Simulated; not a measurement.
# C2H3BO: vertical energies of changing the electron count, by script

What does it cost to change the electron count of C2H3BO? The task is vertical energies of changing the electron count, for C2H3BO. SMILES: B1C=CO1.

All numbers are computed with the Python package of the program. Level of theory: Hartree-Fock/def2-SVPD.

## 1. The structure

Bond lengths: B1–C2 1.467 Å, C2–C3 1.340 Å, B1–O4 1.422 Å, C3–O4 1.342 Å, B1–H5 1.247 Å, C2–H6 1.092 Å, C3–H7 1.131 Å. Angles: B1–C2–C3 87.4°, B1–C2–H6 136.1°, C3–C2–H6 136.5°, C2–B1–O4 87.3°, C2–B1–H5 136.1°, O4–B1–H5 136.6°, C2–C3–O4 96.1°, C2–C3–H7 130.7°, O4–C3–H7 132.9°, B1–O4–C3 89.1°.

The script holds or builds the structure itself.

## 2. Script

Contents of run_ip.py:

```python
"""Removing and adding an electron on C2H3BO at fixed geometry."""

from dataclasses import dataclass

import dft as az
from ase import Atoms


@dataclass
class RunConfig:
    basis: str = "def2-SVPD"
    functional: str = "HF"


settings = RunConfig()


def single_point(molecule, charge=0, unpaired=0):
    calc = molecule.calculation().basis(gaussian=settings.basis).functional(settings.functional)
    if charge:
        calc = calc.charge(charge)
    if unpaired:
        calc = calc.spin("collinear", total=unpaired)
    return calc.run(threads=1).report["free_energy_ev"]

atoms = Atoms(["B", "C", "C", "O", "H", "H", "H"], positions=[
    (-0.7799, 0.4048, -0.5455),
    (0.1497, 0.3493, 0.5881),
    (0.6516, -0.7664, 0.042),
    (-0.1196, -0.7469, -1.056),
    (-1.701, 1.1598, -0.9152),
    (0.3488, 0.957, 1.4733),
    (1.5117, -1.4255, 0.3676),
])
mol = az.Crystal.molecule_from_ase(atoms)

# total-energy differences at one geometry
parent = single_point(mol, 0, 0)
cation = single_point(mol, 1, 1)
print(f"E(N)   = {parent:.5f} eV")
print(f"E(N-1) = {cation:.5f} eV  (1 unpaired)")
print(f"vertical ionisation energy {cation - parent:.3f} eV")
anion = single_point(mol, -1, 1)
print(f"E(N+1) = {anion:.5f} eV  (1 unpaired)")
print(f"vertical electron affinity {parent - anion:.3f} eV" + ("" if anion < parent else " (unbound in this basis)"))
print(f"fundamental gap IP - EA = {cation + anion - 2 * parent:.3f} eV")
```

## 3. What the engine is handed

The engine receives this input (first run):

```yaml
crystal:
  periodic: [false, false, false]
  atoms:
    - { symbol: B, position_ang: [-0.7799, 0.4048, -0.5455] }
    - { symbol: C, position_ang: [0.1497, 0.3493, 0.5881] }
    - { symbol: C, position_ang: [0.6516, -0.7664, 0.042] }
    - { symbol: O, position_ang: [-0.1196, -0.7469, -1.056] }
    - { symbol: H, position_ang: [-1.701, 1.1598, -0.9152] }
    - { symbol: H, position_ang: [0.3488, 0.957, 1.4733] }
    - { symbol: H, position_ang: [1.5117, -1.4255, 0.3676] }
basis:
  gaussian:
    orbitals: def2-SVPD
hamiltonian:
  xc: hf
```

## 4. Running it

Command:

```
python run_ip.py
```

Log:

```text
E(N)   = -4811.83086 eV
E(N-1) = -4803.90295 eV  (1 unpaired)
vertical ionisation energy 7.928 eV
E(N+1) = -4810.96035 eV  (1 unpaired)
vertical electron affinity -0.871 eV (unbound in this basis)
fundamental gap IP - EA = 8.798 eV
```

Run time: 4.4 s. Hardware: 1 thread of Arm Neoverse V1, shared host; peak memory 0.26 GiB.

## 5. What changed from run to run

The engine's inputs for the other runs:

Run 2, against run 1:

```diff
@@ -15,0 +16,4 @@
+magnetization:
+  spin_polarized: true
+  initial_magnetization: 1.0
+total_charge: 1.0
```

Run 3, against run 1:

```diff
@@ -15,0 +16,4 @@
+magnetization:
+  spin_polarized: true
+  initial_magnetization: 1.0
+total_charge: -1.0
```

## 6. The engine's runs

The 3 runs, in the order started:

```tsv
run	system	unpaired or total moment	energy (eV)	<S²>	SCF cycles	CPU time (s)
1	C2H3BO	not set	-4811.8309	0.00	13	0.51
2	C2H3BO, charge +1	1	-4803.9030	0.79	24	1.5
3	C2H3BO, charge -1	1	-4810.9603	0.84	32	1.8
```

Totals carry meaning only in balanced differences at one level of theory.

## 7. Results

```
                  quantity      value
vertical ionisation energy   7.928 eV
vertical electron affinity  -0.871 eV
             runs compared          3
```

What this shows: The ionisation energy is a difference of two total energies at the neutral geometry. The added electron isn't bound in this basis, so the negative affinity reflects the basis as much as the molecule. At this unrelaxed geometry removing an electron costs 7.93 eV and an added one is unbound in this basis (by 0.87 eV). The geometry is a force-field or estimated start, not a minimum of this method, and the basis set is short of its limit. All parts are taken at fixed geometry, without zero-point energy. At an unrelaxed start these energies can be a whole eV from those at the minimum, and a small affinity can change sign. A negative electron affinity means that the anion is unbound here; its size hangs on the basis and tends to about zero as the basis grows, and so does its part in any gap built on it.
